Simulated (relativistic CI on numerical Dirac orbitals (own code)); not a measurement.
**Ions of bohrium: ground levels and radial parameters**

Each member is run with a single configuration, to see the trend of ground level, magnetic moment, spin-orbit coupling and shell size.

Method: Dirac-Coulomb-Breit CI, KLI orbitals optimised for each configuration, model QED (radiative potential, 1s self-energy scaled to tabulated hydrogen-like ionisation energies), valence Slater integrals scaled by 0.9. Code: relativistic CI on numerical Dirac orbitals (own code) version 3.

## Step 1: The atom as given

* members: Bh⁴¹⁺ [Kr] 4d10 4f14 5s2 5p4, Bh⁴²⁺ [Kr] 4d10 4f14 5s2 5p3, Bh⁴³⁺ [Kr] 4d10 4f14 5s2 5p2, Bh⁴⁴⁺ [Kr] 4d10 4f14 5s2 5p, Bh⁴⁶⁺ [Kr] 4d10 4f14 5s, Bh⁴⁸⁺ [Kr] 4d10 4f13
* Slater scale: 0.9

## Step 2: Bh⁴¹⁺, [Kr] 4d10 4f14 5s2 5p4

The run's settings:

```ini
atom Bh  Z=107  charge=41  electrons=66
nucleus A=270  rms_radius_fm=5.9733
hamiltonian dirac-coulomb  breit=on  qed=on  c_scale=1
orbitals kli  potential=per-configuration
slater_scale 0.9
correlation none
mixing on
configurations
  [Kr] 4d10 4f14 5s2 5p4
end
```

The run is started by

```
$ python run_levels.py task.json out
```

One command runs all members of the session, one after another, from task.json.

Main fields of the result record, rounded:

```text
status: converged
levels [i, E_cm, J2, conf, term, w_term, jj, w_jj, g, tau_s]:
  - [0, 0, 4, "5p4", "3P", 0.6783, "5p3/2^2", 0.9998, 1.335, "-"]
  - [1, 57005.282, 0, "5p4", "1S", 0.6522, "5p3/2^2", 0.9998, "-", 0.195]
  - [2, 1547528.2, 2, "5p4", "3P", 1, "5p1/2 5p3/2^3", 1, 1.497, 1.233e-08]
  - [3, 1574307.5, 4, "5p4", "1D", 0.6783, "5p1/2 5p3/2^3", 0.9998, 1.156, 1.792e-08]
  - [4, 3147073.3, 0, "5p4", "3P", 0.6522, "5p3/2^4", 0.9998, "-", 5.355e-09]
lines, the strongest and those to the lowest levels [upper, lower, type, S_au, A_per_s, branching]:
  - [2, 0, "M1", 1.467, 4.89e+07, 0.6027]
  - [2, 1, "M1", 0.6012, 1.79e+07, 0.2206]
  - [3, 0, "M1", 1.412, 2.973e+07, 0.5329]
  - [3, 0, "E2", 0.09686, 2.098e+07, 0.3761]
  - [4, 2, "M1", 1.127, 1.244e+08, 0.6663]
n_levels_all: 5
total_energy [Ha]: -40800.401588
configurations [conf, odd, states, E_av_cm, breit_Ha, qed_Ha, corr_Ha]:
  - ["5p4", 0, 15, 1.04788e+06, 65.9, 47.84, "-"]
radial 5p4 [Ha, bohr]: {"<r^-3>(5p)": 1728.1, "<r^1>(5p)": 0.50785, "<r^2>(5p)": 0.28949, "<r^4>(5p)": 0.11494, "F2(5p,5p)": 0.92794, "zeta(5p)": 4.7426}
```

Wall time 0.096 s (1 thread, shared host).

## Step 3: Bh⁴²⁺, [Kr] 4d10 4f14 5s2 5p3

The run's settings:

```ini
atom Bh  Z=107  charge=42  electrons=65
nucleus A=270  rms_radius_fm=5.9733
hamiltonian dirac-coulomb  breit=on  qed=on  c_scale=1
orbitals kli  potential=per-configuration
slater_scale 0.9
correlation none
mixing on
configurations
  [Kr] 4d10 4f14 5s2 5p3
end
```

Main fields:

```text
status: converged
levels [i, E_cm, J2, conf, term, w_term, jj, w_jj, g, tau_s]:
  - [0, 0, 3, "5p3", "2P*", 0.4892, "5p3/2", 0.9997, 1.341, "-"]
  - [1, 1537921.3, 3, "5p3", "4S*", 0.5544, "5p1/2 5p3/2^2", 0.9996, 1.462, 1.568e-08]
  - [2, 1571199.2, 5, "5p3", "2D*", 1, "5p1/2 5p3/2^2", 1, 1.195, 3.308e-08]
  - [3, 1615626.1, 1, "5p3", "2P*", 1, "5p1/2 5p3/2^2", 1, 0.6591, 2.05e-08]
  - [4, 3162949.1, 3, "5p3", "2P*", 0.5104, "5p3/2^3", 0.9997, 1.319, 6.986e-09]
lines, the strongest and those to the lowest levels [upper, lower, type, S_au, A_per_s, branching]:
  - [1, 0, "M1", 2.375, 5.826e+07, 0.9136]
  - [2, 0, "E2", 0.114, 2.037e+07, 0.6737]
  - [3, 0, "M1", 0.5636, 3.206e+07, 0.6571]
  - [4, 1, "M1", 2.234, 6.464e+07, 0.4516]
  - [4, 2, "E2", 0.1189, 3.402e+07, 0.2377]
n_levels_all: 5
total_energy [Ha]: -40741.570158
configurations [conf, odd, states, E_av_cm, breit_Ha, qed_Ha, corr_Ha]:
  - ["5p3", 1, 20, 1.5731e+06, 65.82, 47.83, "-"]
radial 5p3 [Ha, bohr]: {"<r^-3>(5p)": 1753.3, "<r^1>(5p)": 0.50527, "<r^2>(5p)": 0.28659, "<r^4>(5p)": 0.11257, "F2(5p,5p)": 0.932, "zeta(5p)": 4.8021}
```

Run time: 0.094 s. Hardware: 1 thread, shared host.

## Step 4: Bh⁴³⁺, [Kr] 4d10 4f14 5s2 5p2

The run's settings:

```ini
atom Bh  Z=107  charge=43  electrons=64
nucleus A=270  rms_radius_fm=5.9733
hamiltonian dirac-coulomb  breit=on  qed=on  c_scale=1
orbitals kli  potential=per-configuration
slater_scale 0.9
correlation none
mixing on
configurations
  [Kr] 4d10 4f14 5s2 5p2
end
```

Main fields:

```text
status: converged
levels [i, E_cm, J2, conf, term, w_term, jj, w_jj, g, tau_s]:
  - [0, 0, 0, "5p2", "3P", 0.6805, "5p1/2^2", 0.9998, "-", "-"]
  - [1, 1563423, 2, "5p2", "3P", 1, "5p1/2 5p3/2", 1, 1.497, 2.475e-08]
  - [2, 1589932.4, 4, "5p2", "1D", 0.655, "5p1/2 5p3/2", 0.9998, 1.167, 8.247e-08]
  - [3, 3178171.3, 4, "5p2", "3P", 0.655, "5p3/2^2", 0.9998, 1.324, 1.046e-08]
  - [4, 3236640.6, 0, "5p2", "1S", 0.6805, "5p3/2^2", 0.9998, "-", 9.374e-09]
lines, the strongest and those to the lowest levels [upper, lower, type, S_au, A_per_s, branching]:
  - [1, 0, "M1", 1.176, 4.04e+07, 1]
  - [3, 1, "M1", 1.413, 3.209e+07, 0.3356]
  - [3, 2, "M1", 1.466, 3.169e+07, 0.3315]
  - [3, 2, "E2", 0.09711, 2.198e+07, 0.2299]
  - [4, 1, "M1", 0.5521, 6.977e+07, 0.654]
n_levels_all: 5
total_energy [Ha]: -40681.176994
configurations [conf, odd, states, E_av_cm, breit_Ha, qed_Ha, corr_Ha]:
  - ["5p2", 0, 15, 2.11783e+06, 65.73, 47.82, "-"]
radial 5p2 [Ha, bohr]: {"<r^-3>(5p)": 1779.0, "<r^1>(5p)": 0.5027, "<r^2>(5p)": 0.28372, "<r^4>(5p)": 0.11025, "F2(5p,5p)": 0.93603, "zeta(5p)": 4.8619}
```

Wall time 0.095 s (1 thread, shared host).

## Step 5: Bh⁴⁴⁺, [Kr] 4d10 4f14 5s2 5p

The run's settings:

```ini
atom Bh  Z=107  charge=44  electrons=63
nucleus A=270  rms_radius_fm=5.9733
hamiltonian dirac-coulomb  breit=on  qed=on  c_scale=1
orbitals kli  potential=per-configuration
slater_scale 0.9
correlation none
mixing on
configurations
  [Kr] 4d10 4f14 5s2 5p
end
```

Main fields:

```text
status: converged
levels [i, E_cm, J2, conf, term, w_term, jj, w_jj, g, tau_s]:
  - [0, 0, 1, "5p", "2P*", 1, "5p1/2", 1, 0.6589, "-"]
  - [1, 1620180.1, 3, "5p", "2P*", 1, "5p3/2", 1, 1.329, 2.011e-08]
lines, the strongest and those to the lowest levels [upper, lower, type, S_au, A_per_s, branching]:
  - [1, 0, "M1", 1.152, 3.304e+07, 0.6645]
  - [1, 0, "E2", 0.05336, 1.668e+07, 0.3355]
n_levels_all: 2
total_energy [Ha]: -40611.911434
configurations [conf, odd, states, E_av_cm, breit_Ha, qed_Ha, corr_Ha]:
  - ["5p", 1, 6, 1.08012e+06, 65.63, 47.8, "-"]
radial 5p [Ha, bohr]: {"<r^-3>(5p)": 1805.4, "<r^1>(5p)": 0.50013, "<r^2>(5p)": 0.28086, "<r^4>(5p)": 0.10799, "zeta(5p)": 4.922}
```

Run time: 0.093 s. Hardware: 1 thread, shared host.

## Step 6: Bh⁴⁶⁺, [Kr] 4d10 4f14 5s

The run's settings:

```ini
atom Bh  Z=107  charge=46  electrons=61
nucleus A=270  rms_radius_fm=5.9733
hamiltonian dirac-coulomb  breit=on  qed=on  c_scale=1
orbitals kli  potential=per-configuration
slater_scale 0.9
correlation none
mixing on
configurations
  [Kr] 4d10 4f14 5s
end
```

Main fields:

```text
status: converged
levels [i, E_cm, J2, conf, term, w_term, jj, w_jj, g]:
  - [0, 0, 1, "5s", "2S", 1, "5s", 1, 1.995]
n_levels_all: 1
total_energy [Ha]: -40464.446865
configurations [conf, odd, states, E_av_cm, breit_Ha, qed_Ha, corr_Ha]:
  - ["5s", 0, 2, 0, 65.45, 47.72, "-"]
radial 5s [Ha, bohr]: {"<r^1>(5s)": 0.45516, "<r^2>(5s)": 0.23146, "<r^4>(5s)": 0.072365}
```

Wall time 0.082 s (1 thread, shared host).

## Step 7: Bh⁴⁸⁺, [Kr] 4d10 4f13

The run's settings:

```ini
atom Bh  Z=107  charge=48  electrons=59
nucleus A=270  rms_radius_fm=5.9733
hamiltonian dirac-coulomb  breit=on  qed=on  c_scale=1
orbitals kli  potential=per-configuration
slater_scale 0.9
correlation none
mixing on
configurations
  [Kr] 4d10 4f13
end
```

Main fields:

```text
status: converged
levels [i, E_cm, J2, conf, term, w_term, jj, w_jj, g, tau_s]:
  - [0, 0, 7, "4f13", "2F*", 1, "4f7/2^7", 1, 1.135, "-"]
  - [1, 235531.16, 5, "4f13", "2F*", 1, "4f5/2^5 4f7/2^8", 1, 0.8479, 5.011e-06]
lines, the strongest and those to the lowest levels [upper, lower, type, S_au, A_per_s, branching]:
  - [1, 0, "M1", 3.397, 1.995e+05, 0.9999]
n_levels_all: 2
total_energy [Ha]: -40292.901894
configurations [conf, odd, states, E_av_cm, breit_Ha, qed_Ha, corr_Ha]:
  - ["4f13", 1, 14, 100942, 65.31, 47.66, "-"]
radial 4f13 [Ha, bohr]: {"<r^-3>(4f)": 156.75, "<r^1>(4f)": 0.25766, "<r^2>(4f)": 0.075793, "<r^4>(4f)": 0.0092511, "<r^6>(4f)": 0.0016665, "zeta(4f)": 0.30578}
```

Wall time 0.081 s (1 thread, shared host).

## Step 8: All members side by side

| ion | open shell | lowest level | LS (%) | g | moment (μB) | ζ (cm⁻¹) | F² (cm⁻¹) | <r> (bohr) |
| --- | --- | --- | --- | --- | --- | --- | --- | --- |
| Bh⁴¹⁺ | 5p | 3P2 | 68 | 1.335 | 3.27 | 1.041e+06 | 203660 | 0.508 |
| Bh⁴²⁺ | 5p | 2P°3/2 + 2D° | 49 | 1.341 | 2.60 | 1.054e+06 | 204550 | 0.505 |
| Bh⁴³⁺ | 5p | 3P0 | 68 | - | 0.00 | 1.067e+06 | 205436 | 0.503 |
| Bh⁴⁴⁺ | 5p | 2P°1/2 | 100 | 0.659 | 0.57 | 1.080e+06 | - | 0.500 |
| Bh⁴⁶⁺ | 5s | 2S1/2 | 100 | 1.995 | 1.73 | - | - | 0.455 |
| Bh⁴⁸⁺ | 4f | 2F°7/2 | 100 | 1.135 | 4.50 | 67110 | - | 0.258 |

ζ, F² and <r> are unscaled and averaged over j; the moment is g√(J(J+1)) of the lowest level.

## Step 9: What came out

| quantity | value |
| --- | --- |
| lowest levels | Bh⁴¹⁺ 3P2, Bh⁴²⁺ 2P°3/2 + 2D°, Bh⁴³⁺ 3P0, Bh⁴⁴⁺ 2P°1/2, Bh⁴⁶⁺ 2S1/2, Bh⁴⁸⁺ 2F°7/2 |
| largest moment | 4.50 μB (Bh⁴⁸⁺) |
| ζ, first and last | 5p 1.04e+06, 4f 67100 cm⁻¹ |
| <r>, first and last | 5p 0.508, 4f 0.258 bohr |

In words: The open shell changes along the series (5p, 5s, 4f), so ζ and <r> compare only within one shell. The largest moment belongs to Bh⁴⁸⁺. For Bh⁴¹⁺, Bh⁴²⁺, Bh⁴³⁺ the LS label holds under 70 % of the lowest level: spin-orbit coupling mixes terms. Some configurations were taken from lighter ions with as many electrons.
